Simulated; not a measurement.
**ScIn2: one candidate of a structure search**

Where does this trial cell of ScIn2 go when cell and atoms are let free?

Program: an electronic-structure code. Level of theory: DFT PBE, scalar-relativistic, plane waves, PAW. These are calculated values, not measurements.

## 1. The structure to begin with

The structure is hexagonal, space group P-6m2 (No. 187). Conventional cell: a = 4.393 Å, b = 4.393 Å, c = 4.896 Å, α = 90.00°, β = 90.00°, γ = 120.00°. Sc (site symmetry -6m2) has 3 In at 2.54 Å as nearest neighbours. In (site symmetry -6m2) has 3 Sc at 2.54 Å as nearest neighbours. In (site symmetry -6m2) is surrounded by 6 In at 3.53 Å and 6 Sc at 3.53 Å.

As a file:

```
Sc In
1.0
     4.39306    0.00000    0.00000
    -2.19653    3.80450    0.00000
     0.00000    0.00000    4.89615
Sc In
1 2
Direct
  0.33333 0.66667 0.00000
  0.66667 0.33333 0.00000
  0.00000 0.00000 0.50000
```

The cell is invented: random cell by space group and Wyckoff sites (P-6m2, No. 187). The dimensions are guesses.

## 2. The guess as it stands, on a coarse mesh

Contents of input.yaml:

```yaml
crystal:
  lattice:
    - [4.3930614, 0.0, 0.0]
    - [-2.1965307, 3.80450277, 0.0]
    - [0.0, 0.0, 4.89615488]
  atoms:
    - { symbol: Sc, position: [0.33333333, 0.66666667, 0.0] }
    - { symbol: In, position: [0.66666667, 0.33333333, 0.0] }
    - { symbol: In, position: [0.0, 0.0, 0.5] }
basis:
  ecutwfc: 420
kpoints:
  mp_grid: { grid: [6, 6, 4] }
hamiltonian:
  xc: pbe
scf:
  occupations: { method: gaussian, width: 0.1 }
  lower_state_search: "off"
output:
  forces: true
  stress: true
  eigenvalues: true
```

Launch:

```sh
> dft run input.yaml --threads 1 --pin off --max-ram 2560MiB --backend cpu --events-out ev --progress --plain --runs-dir out
```

Log, cut to the lines that bear on the results:

```text
[...]
SCF converged after 7 iterations
Free energy (F): -13329.877042 eV
[...]
E sigma→0 (E₀):  -13329.867757 eV
Entropy (-TS):   -0.018569 eV (-6.190 meV/atom)
Fermi energy:    8.937080 eV
[...]
--- Forces (eV/Å), atoms counted from 1 ---
  atom   1  Sc     0.00000000    -0.00000000     0.00000000
  atom   2  In     0.00000000    -0.00000000     0.00000000
  atom   3  In    -0.00000000     0.00000000     0.00000000
[...]
--- Stress (GPa, compression-positive) ---
       13.543153       0.000000       0.000000
        0.000000      13.543153       0.000000
        0.000000       0.000000      -8.308240
  P = ⅓ Tr σ = 6.2594 GPa (62.594 kbar)
--- Band table (eV; the first three rows and the last of 21) ---
  k-point 0: bands = ["-40.7379", "-19.4832", "-19.4452", "-19.4452", "-5.7348", "-5.7348", "-5.6296", "-5.6210", "-5.6210", "-5.3358", "-5.3358", "-5.2917", "-5.2870", "-5.2870", "0.9363", "6.3683", "7.8282", "8.1194", "8.1194", "10.5079", "10.5079", "11.3017", "12.8237"]
[...]
```

Run time: 3.3 s. Hardware: 1 thread of Intel Xeon Platinum 8375C at 2.90GHz (Ice Lake), shared host; peak memory 0.38 GiB.

Read-out: pressure 6.3 GPa, largest force 0.00 eV/Å, gap on this mesh none (metal). A guess like this is first relaxed loosely on the coarse mesh.

## 3. Rough relaxation on the coarse mesh

input.yaml, as its differences from that of step 2:

```diff
@@ -22 +22,6 @@
   eigenvalues: true
+relax:
+  adjacent_minimum: "off"
+  f_tol: 0.04
+  max_steps: 70
+  cell: { stress_tol: 0.4 }
```

Launch:

```sh
> dft run input.yaml --threads 1 --pin off --max-ram 2560MiB --backend cpu --events-out ev --progress --plain --runs-dir out
```

Log:

```text
Warning: RAYON_NUM_THREADS=1 ignored (pool sized by the plan → 1); use --threads N
Engine: dft, x86_64-unknown-linux-gnu
Pseudopotentials: kind: paw
Pseudopotential: Sc, paw, valence charge 11, recommended cutoff 420 eV (normal), Sc.paw
Pseudopotential: In, paw, valence charge 13, recommended cutoff 420 eV (normal), In.paw
Functional definition: PBE
  parameter kappa = 0.804
  parameter beta = 0.06672455060314922
  exchange = pbe_x(kappa = kappa, mu = beta*pi^2/3)
  correlation = pbe_c(beta = beta)
Crystal: 3 atoms, lattice volume = 81.831 Å³
Basis set: ecut = 420 eV, 1583 PW (Γ), exchange–correlation on 60×60×72 points (8 copies of the dense FFT grid, shifted against one another)
Bands: 23, of which v1, the nominal top of the filled ones, is band 19 counted from 1 (18 counted from 0)
Symmetry: 12 space group operations
Space group: P-6m2 (ITA 187), of the structure as read, at distance tolerance 4.3e-5 Å
k-points: 21 of 144 (time reversal used)
Non-local potential: Sc, projectors of the file, l = 0: 3, l = 1: 2, l = 2: 3, l = 3: 1
Non-local potential: In, projectors of the file, l = 0: 2, l = 1: 2, l = 2: 2, l = 3: 2
PAW form: soft (Blöchl's): semilocal exchange-correlation on the pseudo side does not see the compensation charge
PAW one-centre angular grid: Sc, 590 points (default); XC on 64 Gauss nodes
PAW one-centre angular grid: In, 590 points (default); XC on 64 Gauss nodes
Initial density: superposition of atomic densities (neutral atoms: chi_scale 0, normalization atom), corrected by the library's trained network
Initial wavefunctions: pseudopotential atomic-orbital guess
Functional: x = pbe(κ = 0.804, μ = 0.2195149727645171), c = pbe(β = 0.06672455060314922)
SCF iter   1: F=—  HF=-13329.878257 eV  |F-HF|=—  |Δ(HF+E_count)|=         —  Δρ=2.94e-3  dr2=7.35e-3  ethr=1.77e-3  ⟨swp⟩=5.8  Hψ=2209  notcnv=0
preconditioner: auto → Kerker (q_TF=auto, 2.390 Å⁻¹)  [metal: Δε(μ)=0.018 eV  Ē_g=12.381 eV  σ=0.100 eV  W_gap=0.10  n_scr=20 (ndim 8)  ℏωp=22.1 eV  f_vac=0.000  D(μ)=3.60/eV (n_scr^D=22)]
SCF iter   2: F=—  HF=-13329.877371 eV  |F-HF|=—  |Δ(HF+E_count)|=   8.86e-4  Δρ=1.56e-3  dr2=2.81e-3  ethr=1.99e-5  ⟨swp⟩=1.4  Hψ=665  notcnv=0
SCF iter   3: F=—  HF=-13329.877037 eV  |F-HF|=—  |Δ(HF+E_count)|=   3.34e-4  Δρ=3.09e-4  dr2=1.12e-4  ethr=7.58e-6  ⟨swp⟩=2.0  Hψ=570  notcnv=0
SCF iter   4: F=—  HF=-13329.877031 eV  |F-HF|=—  |Δ(HF+E_count)|=   6.05e-6  Δρ=1.37e-4  dr2=2.94e-5  ethr=3.04e-7  ⟨swp⟩=2.4  Hψ=858  notcnv=0
SCF iter   5: F=—  HF=-13329.877041 eV  |F-HF|=—  |Δ(HF+E_count)|=   1.06e-5  Δρ=5.44e-5  dr2=4.95e-6  ethr=7.94e-8  ⟨swp⟩=2.0  Hψ=535  notcnv=0
SCF iter   6: F=—  HF=-13329.877042 eV  |F-HF|=—  |Δ(HF+E_count)|=   4.23e-7  Δρ=1.67e-5  dr2=3.74e-7  ethr=1.34e-8  ⟨swp⟩=2.1  Hψ=560  notcnv=0
SCF iter   7: F=-13329.877042 eV  HF=-13329.877042 eV  |F-HF|=2.33e-10  |Δ(HF+E_count)|=   6.47e-9  Δρ=5.94e-6  dr2=4.00e-8  ethr=2.70e-10  ⟨swp⟩=4.8  Hψ=1642  notcnv=0
SCF 1 converged in 7 iterations: F = -13329.877042 eV  dr2 = 4.00e-8
relax step   1: F+E_penalty+E_count = -13329.87704174 eV  Δ(F+E_penalty+E_count) = +0.000e0 eV  max|allowed force component| = 1.696e-16 eV/Å  Δτ_max = 0.0000 Å  P = +6.259 GPa  Ω = 81.831 Å³  (7 SCF iters, dr2 threshold 1.00e-7 eV, accepted)
Crystal: 3 atoms, lattice volume = 85.743 Å³
Basis set: ecut = 420 eV, 1677 PW (Γ), exchange–correlation on 60×60×72 points (8 copies of the dense FFT grid, shifted against one another)
Initial density: handed on by an earlier stage of this run
Initial wavefunctions: those handed on with the density
iter 1 solved again at ethr=3.61e-4 eV; its pass at ethr=3.10e-3 eV (dr2=1.33e-1 eV) is discarded
SCF iter   1: F=—  HF=-13330.557426 eV  |F-HF|=—  |Δ(HF+E_count)|=         —  Δρ=8.22e-3  dr2=1.34e-1  ethr=3.61e-4  ⟨swp⟩=1.0  Hψ=3245  notcnv=0
preconditioner: auto → Kerker (q_TF=auto, 2.372 Å⁻¹)  [metal: Δε(μ)=0.058 eV  Ē_g=12.334 eV  σ=0.100 eV  W_gap=0.32  n_scr=20 (ndim 8)  ℏωp=21.6 eV  f_vac=0.000  D(μ)=3.36/eV (n_scr^D=20)]
SCF iter   2: F=—  HF=-13330.535859 eV  |F-HF|=—  |Δ(HF+E_count)|=   2.16e-2  Δρ=3.00e-3  dr2=1.54e-2  ethr=3.61e-4  ⟨swp⟩=2.0  Hψ=625  notcnv=0
SCF iter   3: F=—  HF=-13330.533141 eV  |F-HF|=—  |Δ(HF+E_count)|=   2.72e-3  Δρ=1.25e-3  dr2=2.72e-3  ethr=4.16e-5  ⟨swp⟩=1.5  Hψ=496  notcnv=0
SCF iter   4: F=—  HF=-13330.532725 eV  |F-HF|=—  |Δ(HF+E_count)|=   4.17e-4  Δρ=2.57e-4  dr2=8.51e-5  ethr=7.36e-6  ⟨swp⟩=2.0  Hψ=585  notcnv=0
SCF iter   5: F=—  HF=-13330.532743 eV  |F-HF|=—  |Δ(HF+E_count)|=   1.82e-5  Δρ=7.22e-5  dr2=9.69e-6  ethr=2.30e-7  ⟨swp⟩=2.0  Hψ=573  notcnv=0
SCF iter   6: F=—  HF=-13330.532743 eV  |F-HF|=—  |Δ(HF+E_count)|=   1.89e-8  Δρ=2.06e-5  dr2=7.18e-7  ethr=2.62e-8  ⟨swp⟩=2.0  Hψ=577  notcnv=0
SCF iter   7: F=-13330.532743 eV  HF=-13330.532743 eV  |F-HF|=6.93e-9  |Δ(HF+E_count)|=   7.38e-9  Δρ=7.71e-6  dr2=6.21e-8  ethr=8.11e-10  ⟨swp⟩=5.1  Hψ=1914  notcnv=0
SCF 2 converged in 7 iterations: F = -13330.532743 eV  dr2 = 6.21e-8
relax step   2: F+E_penalty+E_count = -13330.53274293 eV  Δ(F+E_penalty+E_count) = -6.557e-1 eV  max|allowed force component| = 5.551e-17 eV/Å  Δτ_max = 0.0000 Å  P = +1.385 GPa  Ω = 85.743 Å³  energy of the carried Pulay correction = -9.075e-4 eV  (7 SCF iters, dr2 threshold 3.00e-7 eV, accepted)
Crystal: 3 atoms, lattice volume = 85.265 Å³
Basis set: ecut = 420 eV, 1665 PW (Γ), exchange–correlation on 60×60×72 points (8 copies of the dense FFT grid, shifted against one another)
iter 1 solved again at ethr=4.93e-5 eV; its pass at ethr=3.10e-3 eV (dr2=1.82e-2 eV) is discarded
SCF iter   1: F=—  HF=-13330.871128 eV  |F-HF|=—  |Δ(HF+E_count)|=         —  Δρ=3.88e-3  dr2=1.81e-2  ethr=4.93e-5  ⟨swp⟩=1.0  Hψ=3067  notcnv=0
preconditioner: auto → Kerker (q_TF=auto, 2.374 Å⁻¹)  [metal: Δε(μ)=0.035 eV  Ē_g=12.153 eV  σ=0.100 eV  W_gap=0.19  n_scr=20 (ndim 8)  ℏωp=21.7 eV  f_vac=0.000  D(μ)=2.60/eV (n_scr^D=20)]
SCF iter   2: F=—  HF=-13330.868960 eV  |F-HF|=—  |Δ(HF+E_count)|=   2.17e-3  Δρ=2.33e-3  dr2=7.02e-3  ethr=4.90e-5  ⟨swp⟩=1.7  Hψ=508  notcnv=0
SCF iter   3: F=—  HF=-13330.867899 eV  |F-HF|=—  |Δ(HF+E_count)|=   1.06e-3  Δρ=9.25e-4  dr2=1.28e-3  ethr=1.90e-5  ⟨swp⟩=1.7  Hψ=507  notcnv=0
SCF iter   4: F=—  HF=-13330.867685 eV  |F-HF|=—  |Δ(HF+E_count)|=   2.14e-4  Δρ=2.23e-4  dr2=6.65e-5  ethr=3.45e-6  ⟨swp⟩=2.5  Hψ=725  notcnv=0
SCF iter   5: F=—  HF=-13330.867683 eV  |F-HF|=—  |Δ(HF+E_count)|=   1.53e-6  Δρ=6.45e-5  dr2=5.02e-6  ethr=1.80e-7  ⟨swp⟩=2.0  Hψ=559  notcnv=0
SCF iter   6: F=—  HF=-13330.867684 eV  |F-HF|=—  |Δ(HF+E_count)|=   7.17e-7  Δρ=2.41e-5  dr2=6.75e-7  ethr=1.36e-8  ⟨swp⟩=2.2  Hψ=798  notcnv=0
SCF iter   7: F=-13330.867684 eV  HF=-13330.867684 eV  |F-HF|=2.16e-8  |Δ(HF+E_count)|=   3.88e-8  Δρ=7.25e-6  dr2=6.53e-8  ethr=8.11e-10  ⟨swp⟩=5.3  Hψ=2078  notcnv=0
SCF 3 converged in 7 iterations: F = -13330.867684 eV  dr2 = 6.53e-8
relax step   3: F+E_penalty+E_count = -13330.86768374 eV  Δ(F+E_penalty+E_count) = -3.349e-1 eV  max|allowed force component| = 7.633e-17 eV/Å  Δτ_max = 0.0000 Å  P = +0.220 GPa  Ω = 85.265 Å³  energy of the carried Pulay correction = -8.315e-4 eV  (7 SCF iters, dr2 threshold 3.00e-7 eV, accepted)
[... 12 lines left out ...]
relax step   4: F+E_penalty+E_count = -13331.18102283 eV  Δ(F+E_penalty+E_count) = -3.133e-1 eV  max|allowed force component| = 6.168e-18 eV/Å  Δτ_max = 0.0000 Å  P = -0.695 GPa  Ω = 83.601 Å³  energy of the carried Pulay correction = -4.899e-4 eV  (7 SCF iters, dr2 threshold 3.00e-7 eV, accepted)
[... 11 lines left out ...]
relax step   5: F+E_penalty+E_count = -13331.40253821 eV  Δ(F+E_penalty+E_count) = -2.215e-1 eV  max|allowed force component| = 3.084e-17 eV/Å  Δτ_max = 0.0000 Å  P = -0.735 GPa  Ω = 80.672 Å³  energy of the carried Pulay correction = +1.628e-4 eV  (6 SCF iters, dr2 threshold 3.00e-7 eV, accepted)
[... 12 lines left out ...]
relax step   6: F+E_penalty+E_count = -13331.53356221 eV  Δ(F+E_penalty+E_count) = -1.310e-1 eV  max|allowed force component| = 2.429e-17 eV/Å  Δτ_max = 0.0000 Å  P = +0.057 GPa  Ω = 77.144 Å³  energy of the carried Pulay correction = +1.012e-3 eV  (7 SCF iters, dr2 threshold 3.00e-7 eV, accepted)
[... 12 lines left out ...]
relax step   7: F+E_penalty+E_count = -13331.57495649 eV  Δ(F+E_penalty+E_count) = -4.139e-2 eV  max|allowed force component| = 9.869e-17 eV/Å  Δτ_max = 0.0000 Å  P = +1.262 GPa  Ω = 73.966 Å³  energy of the carried Pulay correction = +1.833e-3 eV  (6 SCF iters, dr2 threshold 3.00e-7 eV, accepted)
[... 12 lines left out ...]
relax step   8: F+E_penalty+E_count = -13331.58104012 eV  Δ(F+E_penalty+E_count) = -6.084e-3 eV  max|allowed force component| = 5.243e-17 eV/Å  Δτ_max = 0.0000 Å  P = +0.378 GPa  Ω = 75.454 Å³  energy of the carried Pulay correction = +1.435e-3 eV  (6 SCF iters, dr2 threshold 3.00e-7 eV, accepted)
[... 10 lines left out ...]
relax step   9: F+E_penalty+E_count = -13331.58210285 eV  Δ(F+E_penalty+E_count) = -1.063e-3 eV  max|allowed force component| = 1.465e-16 eV/Å  Δτ_max = 0.0000 Å  P = -0.164 GPa  Ω = 76.058 Å³  energy of the carried Pulay correction = +1.273e-3 eV  (5 SCF iters, dr2 threshold 3.00e-7 eV, accepted)
Basis set: ecut = 420 eV, 1505 PW (Γ), exchange–correlation on 72×72×48 points (8 copies of the dense FFT grid, shifted against one another)
Initial wavefunctions: pseudopotential atomic-orbital guess (no wavefunctions were taken with the density)
iter 1 solved again at ethr=3.11e-8 eV; its pass at ethr=3.10e-3 eV (dr2=1.15e-5 eV) is discarded
SCF iter   1: F=—  HF=-13331.587890 eV  |F-HF|=—  |Δ(HF+E_count)|=         —  Δρ=2.45e-4  dr2=9.23e-6  ethr=3.11e-8  ⟨swp⟩=3.4  Hψ=3473  notcnv=0
preconditioner: auto → Kerker (q_TF=auto, 2.420 Å⁻¹)  [metal: Δε(μ)=0.078 eV  Ē_g=12.308 eV  σ=0.100 eV  W_gap=0.40  n_scr=20 (ndim 8)  ℏωp=22.9 eV  f_vac=0.000  D(μ)=2.45/eV (n_scr^D=20)]
SCF iter   2: F=—  HF=-13331.587890 eV  |F-HF|=—  |Δ(HF+E_count)|=   7.78e-7  Δρ=1.19e-4  dr2=1.92e-6  ethr=2.50e-8  ⟨swp⟩=2.0  Hψ=704  notcnv=0
SCF iter   3: F=—  HF=-13331.587900 eV  |F-HF|=—  |Δ(HF+E_count)|=   1.08e-5  Δρ=2.76e-5  dr2=1.94e-7  ethr=5.19e-9  ⟨swp⟩=2.0  Hψ=787  notcnv=0
SCF iter   4: F=—  HF=-13331.587901 eV  |F-HF|=—  |Δ(HF+E_count)|=   2.81e-7  Δρ=2.66e-6  dr2=9.34e-9  ethr=5.25e-10  ⟨swp⟩=3.0  Hψ=861  notcnv=0
SCF iter   5: F=—  HF=-13331.587901 eV  |F-HF|=—  |Δ(HF+E_count)|=  4.58e-10  Δρ=1.44e-6  dr2=2.17e-9  ethr=5.19e-12  ⟨swp⟩=4.8  Hψ=1600  notcnv=0
SCF iter   6: F=-13331.587901 eV  HF=-13331.587901 eV  |F-HF|=1.04e-10  |Δ(HF+E_count)|=  1.49e-10  Δρ=3.82e-7  dr2=2.50e-10  ethr=5.19e-12  ⟨swp⟩=4.0  Hψ=1417  notcnv=0
SCF 10 converged in 6 iterations: F = -13331.587901 eV  dr2 = 2.50e-10
relax step  10: F+E_penalty+E_count = -13331.58790078 eV  Δ(F+E_penalty+E_count) = -5.798e-3 eV  max|allowed force component| = 1.434e-16 eV/Å  Δτ_max = 0.0000 Å  P = +0.015 GPa  Ω = 76.058 Å³  stress off target by 3.50e-2 GPa  SCF on the basis re-selected at this cell (its energy is not comparable with the rows above)  (6 SCF iters)
basis re-selected at this cell: Δ(F+E_penalty+E_count) = -5.798e-3 eV, ΔP = +0.179 GPa vs the last step (what re-selecting the basis moved, of the pressure what is left beyond the Pulay correction that the steps carried, after the strain that the cell walked since its last selection, with what the two solves' SCF thresholds leave and, on support functions, any second-order correction that the steps lacked; it is no measure of the basis error at this ecutwfc). The dense FFT grid was sized anew with the basis: this SCF ran on 36×36×24 points, the steps before it on 30×30×36, so part of this shift can come from that change (see relax.cell in the input reference). This SCF's stress stands 3.50e-2 GPa from its target on what of the cell is left free (relax.cell.stress_tol is 4.00e-1 GPa) and its largest allowed force component is 1.43e-16 eV/Å (relax.f_tol is 4.00e-2 eV/Å): within both
SCF converged after 6 iterations
Free energy (F): -13331.587901 eV
Harris-Foulkes:  -13331.587901 eV  (|F-HF|=1.04e-10)
Internal energy: -13331.575669 eV  (E = F + TS)
E sigma→0 (E₀):  -13331.581785 eV
Entropy (-TS):   -0.012231 eV (-4.077 meV/atom)
Fermi energy:    10.125570 eV
--- Per-component energies (eV) ---
  E_band       = -213.991472
  E_kinetic    = 744.624450
  E_local      = -3015.171912  (includes V_loc(G=0)·N_el)
  E_nonlocal   = 815.479442
  E_hartree    = 1143.287720
  E_xc         = -536.055466
  E_vxc        = -328.963273  (∫ρ·V_xc dr)
  E_paw        = -9261.240519  (= ΣΔE_a)
  E_vpaw       = -716.535575  (= ΣTr[D̂ρ^β])
  E_aug_tail   = 0.000060  (compensation charges beyond the density's cutoff)
  E_ewald      = -3222.499444
  E_smearing   = -0.012231  (= −TS)
  E_closure    = 0.000000  (closes the sum)
  Σ components = -13331.587901   (vs F -13331.587901, Δ=0.00e0)
--- Forces (eV/Å), atoms counted from 1 ---
  atom   1  Sc    -0.00000000    -0.00000000     0.00000000
  atom   2  In     0.00000000     0.00000000     0.00000000
  atom   3  In    -0.00000000    -0.00000000     0.00000000
  max |Σ_I F_I| component: 6.94e-17 eV/Å
--- Stress (GPa, compression-positive) ---
        0.035039       0.000000       0.000000
        0.000000       0.035039       0.000000
        0.000000       0.000000      -0.026356
  P = ⅓ Tr σ = 0.0146 GPa (0.146 kbar)
--- Band table (eV; the first three rows and the last of 21) ---
  k-point 0: bands = ["-39.8779", "-18.5549", "-18.5549", "-18.3994", "-4.5118", "-4.4015", "-4.4015", "-4.3595", "-4.3595", "-4.2856", "-4.1830", "-4.1830", "-4.1355", "-4.1355", "1.4445", "8.3211", "8.3211", "8.4592", "10.2211", "11.6927", "11.6927", "12.0925", "12.0925"]
  k-point 1: bands = ["-39.8744", "-18.5501", "-18.5501", "-18.4457", "-4.4605", "-4.4605", "-4.4053", "-4.4053", "-4.4048", "-4.2060", "-4.1727", "-4.1727", "-4.1074", "-4.1074", "2.2483", "7.8738", "8.9423", "8.9423", "10.3296", "10.7684", "10.7684", "11.9289", "13.3113"]
  k-point 2: bands = ["-39.8710", "-18.5454", "-18.5454", "-18.4916", "-4.4949", "-4.4949", "-4.4688", "-4.4688", "-4.2923", "-4.1609", "-4.1609", "-4.1321", "-4.0865", "-4.0865", "4.3726", "4.9227", "9.8505", "9.8505", "10.2954", "10.2954", "11.9368", "12.3857", "13.1980"]
  k-point 20: bands = ["-39.8708", "-18.5480", "-18.5459", "-18.4912", "-4.4303", "-4.4142", "-4.4091", "-4.4078", "-4.3500", "-4.2473", "-4.2023", "-4.1692", "-4.1444", "-4.1067", "6.0425", "6.2480", "7.3784", "7.5668", "9.2893", "9.6994", "11.3269", "11.8610", "12.0123"]
--- Relaxed structure (9 steps of the walk, 9 accepted, 1 SCFs on fresh bases) ---
  F+E_penalty+E_count = -13331.58790078 eV   max|allowed force component| = 1.434e-16 eV/Å   (the final SCF, on the basis selected at the relaxed cell)
  cell:  # Å, volume = 76.0577 Å³
    - [4.9857660044103955, -2.4684821562109924e-33, 0.0]
    - [-2.4928830022051978, 4.317800017144241, 0.0]
    - [0.0, 0.0, 3.5330419868139207]
  atoms:
    - { symbol: Sc, position: [0.3333333333333334, 0.6666666666666669, 0.0] }
    - { symbol: In, position: [0.6666666666666667, 0.3333333333333334, 0.0] }
    - { symbol: In, position: [2.5974790043417906e-33, 5.416594925334034e-33, 0.5] }
```

Run time: 38 s. Hardware: 1 thread of Intel Xeon Platinum 8375C at 2.90GHz (Ice Lake), shared host; peak memory 0.4 GiB.

Step by step:

| step | energy from step 1 (eV/cell) | largest force component (eV/Å) | pressure (GPa) | volume (Å³) |
| --- | --- | --- | --- | --- |
| 1 | 0.0000 | 0.0000 | 6.26 | 81.83 |
| 2 | -0.6557 | 0.0000 | 1.38 | 85.74 |
| 3 | -0.9906 | 0.0000 | 0.22 | 85.26 |
| 4 | -1.3040 | 0.0000 | -0.69 | 83.60 |
| 5 | -1.5255 | 0.0000 | -0.74 | 80.67 |
| 6 | -1.6565 | 0.0000 | 0.06 | 77.14 |
| 7 | -1.6979 | 0.0000 | 1.26 | 73.97 |
| 8 | -1.7040 | 0.0000 | 0.38 | 75.45 |
| 9 | -1.7051 | 0.0000 | -0.16 | 76.06 |
| 10 | -1.7109 | 0.0000 | 0.01 | 76.06 |

Step 1 is the start. Step 10 repeats the geometry before it on a plane-wave basis chosen anew for that cell, so its energy need not be comparable with the rows above.

|  | before | after | change |
| --- | --- | --- | --- |
| a (Å) | 4.393 | 4.986 | +13.5 % |
| b (Å) | 4.393 | 4.986 | +13.5 % |
| c (Å) | 4.896 | 3.533 | -27.8 % |
| volume (Å³/atom) | 27.28 | 25.35 | -7.1 % |
| shortest distance (Å) | 2.536 | 2.879 | +13.5 % |
| space group (0.01 Å) | P-6m2 | P-6m2 | same |

The run keeps the 12 symmetry operations of the start, so it could not have lowered the symmetry.

[end of part 1 of 2]
